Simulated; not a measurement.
# FGaH4O2 (built from SMILES F.[OH][GaH][OH]): a barrier at many levels of theory

How high is the barrier of this step (Ga1–F6 formed, H2–H5 formed, Ga1–H2 broken, H5–F6 broken), and how far do cheaper methods land from CCSD(T)?

Program: an electronic-structure code, Gaussian basis. Level of theory: single points in def2-TZVPP on PBE0-D4/def2-TZVP structures. These are calculated values, not measurements.

Levels: SPW92, PBE-D4, BLYP-D4, r2SCAN-D4, B97M-V, PBE0-D4, B3LYP-D4, r2SCAN0-D4, BHLYP-D4, CAM-B3LYP-D4, wB97X-V, wB97M-V, B2PLYP, PBE-QIDH, RPA on PBE, Hartree-Fock, MP2, CCSD, CCSD(T). The reference is CCSD(T) at the basis limit, from triple and quadruple zeta. Zero-point energies come from PBE0-D4 vibrations.

Correlated methods freeze the cores. Filled d shells of the heavier atoms are correlated. B3LYP uses VWN-RPA correlation. B2PLYP carries no dispersion term here.

23 further runs of the same task are left out: 23 set aside as unsound or not needed.

### 1 Start, saddle and end, as given

Charge 0, multiplicity 1. The folders r, ts and p hold the start, the saddle and the end; their coordinates stand in the first inputs.

```csv
pair,r (Å),ts (Å),p (Å)
Ga1–F6,2.443,1.997,1.757
H2–H5,2.748,1.032,0.751
Ga1–H2,1.565,1.774,2.544
H5–F6,0.925,1.178,2.653
```

### 2 wB97M-V/def2-TZVPP

File r/in.yaml:

```yaml
crystal:
  periodic: [false, false, false]
  atoms:
    - {symbol: Ga, position_ang: [-0.154789, -0.470013, -0.278671]}
    - {symbol: H, position_ang: [1.147804, -1.221302, 0.154531]}
    - {symbol: O, position_ang: [-0.345381, 0.360933, -1.843264]}
    - {symbol: O, position_ang: [-1.713338, -0.619590, 0.571858]}
    - {symbol: H, position_ang: [1.537909, 1.214708, 1.365148]}
    - {symbol: F, position_ang: [0.720938, 1.426593, 0.987300]}
    - {symbol: H, position_ang: [0.464824, 0.415087, -2.352049]}
    - {symbol: H, position_ang: [-1.657869, -1.106612, 1.395247]}
basis:
  gaussian: {orbitals: def2-TZVPP}
hamiltonian: {xc: {name: wB97M-V}}
```

File ts/in.yaml:

```yaml
crystal:
  periodic: [false, false, false]
  atoms:
    - {symbol: Ga, position_ang: [-0.242331, -0.127659, -0.189145]}
    - {symbol: H, position_ang: [1.314871, -0.658731, 0.475108]}
    - {symbol: O, position_ang: [-0.240322, 0.212159, -1.921983]}
    - {symbol: O, position_ang: [-1.666492, -0.813424, 0.598059]}
    - {symbol: H, position_ang: [1.240938, 0.308531, 0.828069]}
    - {symbol: F, position_ang: [0.625912, 1.311732, 0.889764]}
    - {symbol: H, position_ang: [0.555551, 0.649070, -2.231335]}
    - {symbol: H, position_ang: [-1.588026, -0.881877, 1.551563]}
basis:
  gaussian: {orbitals: def2-TZVPP}
hamiltonian: {xc: {name: wB97M-V}}
```

File p/in.yaml:

```yaml
crystal:
  periodic: [false, false, false]
  atoms:
    - {symbol: Ga, position_ang: [-0.498170, 0.256855, -0.177711]}
    - {symbol: H, position_ang: [1.619516, -0.964857, 0.524859]}
    - {symbol: O, position_ang: [-0.078863, 0.094195, -1.883381]}
    - {symbol: O, position_ang: [-1.509852, -0.931829, 0.643939]}
    - {symbol: H, position_ang: [1.725895, -0.298921, 0.855912]}
    - {symbol: F, position_ang: [-0.006112, 1.704047, 0.688432]}
    - {symbol: H, position_ang: [0.439559, 0.834283, -2.208181]}
    - {symbol: H, position_ang: [-1.691873, -0.693971, 1.556232]}
basis:
  gaussian: {orbitals: def2-TZVPP}
hamiltonian: {xc: {name: wB97M-V}}
```

No record of the launch command was kept for these runs.

Further steps of the session: CCSD(T)/def2-TZVPP; MP2/def2-QZVPP; Vibrations of the start structure; Vibrations of the end structure.

Q: Predict the outcome of this session. Wanted: barrier, CCSD(T)/CBS; reverse barrier, CCSD(T)/CBS; step energy, CCSD(T)/CBS; barrier with zero-point energy; step energy with zero-point energy; imaginary mode at the saddle; largest T1 diagnostic.

**Answer**, as computed:

| quantity | value |
| --- | --- |
| barrier, CCSD(T)/CBS | 16.9 kcal/mol |
| reverse barrier, CCSD(T)/CBS | 28.8 kcal/mol |
| step energy, CCSD(T)/CBS | -11.8 kcal/mol |
| barrier with zero-point energy | 15.6 kcal/mol |
| step energy with zero-point energy | -13.6 kcal/mol |
| imaginary mode at the saddle | 1005i cm⁻¹ |
| largest T1 diagnostic | 0.014 |

In words: Among the functionals BHLYP-D4 lands nearest to CCSD(T)/CBS (+0.9 kcal/mol) and SPW92 farthest (-11.1 kcal/mol). Mean unsigned error by rung: LDA 11.1, GGA 5.4, meta-GGA 3.8, hybrid 2.4, range-separated hybrid 1.8, double hybrid 1.9 kcal/mol. PBE-D4 gives a barrier 6.5 kcal/mol too low, outside chemical accuracy (1 kcal/mol). Every functional without exact exchange puts the barrier too low, the usual mark of self-interaction error, which favours the spread-out density of a saddle. The barrier rises with the share of exact exchange, from BLYP-D4 through B3LYP-D4 to BHLYP-D4 (-4.4, -2.3, +0.9 kcal/mol). Hartree-Fock, with no correlation, is off by +8.2 kcal/mol. Zero-point motion lowers the barrier by 1.3 kcal/mol.

Run times: 135 of the runs behind this (inputs of 2 to 8 atoms) took 0.1 to 92 s of wall time each (median 2.1 s), on 4 threads (processor not recorded). Of these: CCSD(T)/def2-QZVPP (2 runs, 2 atoms), 0.2 to 0.55 s each; B3LYP-D4/def2-TZVPP (7 runs, 2 to 8 atoms), 0.1 to 2.3 s each; CAM-B3LYP-D4/def2-TZVPP (7 runs, 2 to 8 atoms), 0.15 to 2.6 s each; PBE0-D4/def2-TZVP relaxation (4 runs, 2 to 6 atoms), 0.15 to 12 s each; MP2/def2-QZVPP (5 runs, 6 to 8 atoms), 6.5 to 15 s each; PBE0-D4/def2-TZVP vibrational analysis (7 runs, 2 to 8 atoms), 0.2 to 81 s each. The times give a sense of scale, and aren't a controlled comparison. The program was a development build.
